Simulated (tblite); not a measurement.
# GeSi2H7Br (SMILES [SiH3][GeH2][SiH2]Br): GFN2-xTB (ddPCM ε = 46.7)

What is the vertical singlet–triplet gap of GeSi2H7Br at GFN2-xTB (ddPCM ε = 46.7)? 

The results are computed with tblite 0.8.0.

8 further runs of the same task are left out: 1 that didn't finish, 7 set aside as unsound or not needed.

## (1) The structure to begin with

GeSi2H7Br: 11 atoms, total charge 0, spin state singlet. As SMILES, `[SiH3][GeH2][SiH2]Br`. The shape comes from GFN2-xTB, which is rough for such elements, and wasn't checked as a minimum. This is one conformer, not always the lowest.

Bond lengths: Si1–Ge2 2.352 Å, Ge2–Si3 2.340 Å, Si3–Br4 2.229 Å, Si1–H5 1.461 Å, Si1–H6 1.462 Å, Si1–H7 1.465 Å, Ge2–H8 1.516 Å, Ge2–H9 1.518 Å, Si3–H10 1.461 Å, Si3–H11 1.460 Å. Some angles: Si1–Ge2–Si3 123.6°, Ge2–Si3–Br4 106.8°, Si1–Ge2–H8 110.4°, Si1–Ge2–H9 111.2°, Si3–Ge2–H8 105.2°, Si3–Ge2–H9 104.5°, Ge2–Si1–H5 109.8°, Ge2–Si1–H6 109.8°, Ge2–Si1–H7 108.7°, Ge2–Si3–H10 115.1°.

## (2) The polarisability at GFN2-xTB (ddPCM ε = 46.7)

xtb_job.py

```python
import json
import numpy as np
from tblite.interface import Calculator
from tblite.library import ffi

symbols = ["Si", "Ge", "Si", "Br", "H", "H", "H", "H", "H", "H", "H"]
numbers = np.array([14, 32, 14, 35, 1, 1, 1, 1, 1, 1, 1])
positions = np.array([  # bohr
    [-2.073086, 3.405249, 0.161779],
    [-0.417478, -0.520260, 1.428709],
    [2.530230, -2.811780, -0.939874],
    [1.081641, -2.932968, -4.893918],
    [-3.167786, 3.185908, -2.363424],
    [-3.998056, 4.231947, 1.962632],
    [-0.020239, 5.261262, 0.113176],
    [-2.536390, -2.367203, 1.984401],
    [0.731286, -0.363905, 4.051667],
    [5.002880, -1.614431, -1.209576],
    [2.866998, -5.473800, -0.295591],
])

def dipole(field):
    xtb = Calculator("GFN2-xTB", numbers, positions, charge=0, uhf=0)
    xtb.set("verbosity", 0)
    xtb.set("mixer-damping", 0.6)
    xtb.set("accuracy", 0.01)
    xtb.add("spin-polarization", 1.0)
    xtb.add("ddX-solvation", 46.7, "pcm")
    xtb.add("electric-field", ffi.new("double[3]", list(field)))
    return xtb.singlepoint()

F = 0.002  # field step, atomic units
wfn = dipole([0.0, 0.0, 0.0])
alpha = np.array([(dipole(F * v).get('dipole') - dipole(-F * v).get('dipole')) / (2 * F) for v in np.eye(3)])
print(f"E = {wfn.get('energy'):.8f} Eh")
print("polarizability tensor (bohr^3)")
for row in alpha:
    print("".join(f"{v:12.4f}" for v in row))
w = np.linalg.eigvalsh((alpha + alpha.T) / 2)
print("principal values", np.round(w, 3), " isotropic %.3f" % w.mean())
out = {k: np.asarray(wfn.get(k)).tolist() for k in ("energy", "gradient", "charges", "dipole", "orbital-energies", "orbital-occupations")}
out.update(symbols=symbols, positions=(positions * 0.529177210903).tolist(), alpha=alpha.tolist())
json.dump(out, open("results.json", "w"))
```

Run with:

```sh
$ python xtb_job.py
```

What it wrote:

```text
E = -13.09819522 Eh
polarizability tensor (bohr^3)
    153.0069    -27.0891      7.1466
    -27.0957    171.6347     16.5970
      7.1463     16.5859    199.7676
principal values [130.168 186.153 208.088]  isotropic 174.803
```

Wall time 6.6 s (1 thread of Arm Neoverse V1, shared host).

## (3) The triplet, same level

xtb_job.py

```python
# GFN2-xTB finite-field polarizability
import json
import numpy as np
from tblite.interface import Calculator
from tblite.library import ffi

symbols = ["Si", "Ge", "Si", "Br", "H", "H", "H", "H", "H", "H", "H"]
numbers = np.array([14, 32, 14, 35, 1, 1, 1, 1, 1, 1, 1])
positions = np.array([  # bohr
    [-2.073086, 3.405249, 0.161779],
    [-0.417478, -0.520260, 1.428709],
    [2.530230, -2.811780, -0.939874],
    [1.081641, -2.932968, -4.893918],
    [-3.167786, 3.185908, -2.363424],
    [-3.998056, 4.231947, 1.962632],
    [-0.020239, 5.261262, 0.113176],
    [-2.536390, -2.367203, 1.984401],
    [0.731286, -0.363905, 4.051667],
    [5.002880, -1.614431, -1.209576],
    [2.866998, -5.473800, -0.295591],
])

def dipole(field):
    calc = Calculator("GFN2-xTB", numbers, positions, charge=0, uhf=2)
    calc.set("verbosity", 0)
    calc.set("mixer-damping", 0.6)
    calc.set("accuracy", 0.01)
    calc.add("spin-polarization", 1.0)
    calc.add("ddX-solvation", 46.7, "pcm")
    calc.add("electric-field", ffi.new("double[3]", list(field)))
    return calc.singlepoint()

F = 0.002  # field step, atomic units
sp = dipole([0.0, 0.0, 0.0])
alpha = np.array([(dipole(F * v).get('dipole') - dipole(-F * v).get('dipole')) / (2 * F) for v in np.eye(3)])
print(f"E = {sp.get('energy'):.8f} Eh")
print("polarizability tensor (bohr^3)")
for row in alpha:
    print("".join(f"{v:12.4f}" for v in row))
w = np.linalg.eigvalsh((alpha + alpha.T) / 2)
print("principal values", np.round(w, 3), " isotropic %.3f" % w.mean())
out = {k: np.asarray(sp.get(k)).tolist() for k in ("energy", "gradient", "charges", "dipole", "orbital-energies", "orbital-occupations")}
out.update(symbols=symbols, positions=(positions * 0.529177210903).tolist(), alpha=alpha.tolist())
json.dump(out, open("results.json", "w"))
```

Run with:

```sh
$ python xtb_job.py
```

What it wrote:

```text
E = -12.94589085 Eh
polarizability tensor (bohr^3)
    241.1405   -128.9106    -15.6723
   -128.7788    307.4931     54.5363
    -16.1077     54.5003    230.1265
principal values [136.084 220.653 422.024]  isotropic 259.587
```

It took 8.4 s on 1 thread of Arm Neoverse V1, shared host.

## (4) Outcome

Level: GFN2-xTB (ddPCM ε = 46.7).

```
                                        quantity         value
                           singlet: total energy  -13.09820 Eh
                          singlet: dipole moment        4.88 D
                            singlet: HOMO energy     -10.40 eV
                            singlet: LUMO energy      -6.08 eV
                          singlet: HOMO–LUMO gap       4.32 eV
               singlet: largest force on an atom    0.528 eV/Å
             singlet: mean static polarisability   174.8 bohr³
                           triplet: total energy  -12.94589 Eh
                          triplet: dipole moment        5.01 D
  triplet: HOMO energy (as the program lists it)      -6.13 eV
  triplet: LUMO energy (as the program lists it)      -5.78 eV
               triplet: largest force on an atom    2.515 eV/Å
             triplet: mean static polarisability   259.6 bohr³
vertical energy of the triplet above the singlet      4.144 eV
```

**Reading.** At this shape the triplet lies 4.14 eV (400 kJ/mol) above the singlet. The largest force (singlet) is 0.53 eV/Å: the shape isn't a stationary point for this species at this level. Mulliken charges (singlet) run from -0.33 on Br4 to +0.48 on Si3. Mulliken charges (triplet) run from -0.35 on Br4 to +0.42 on Si1.
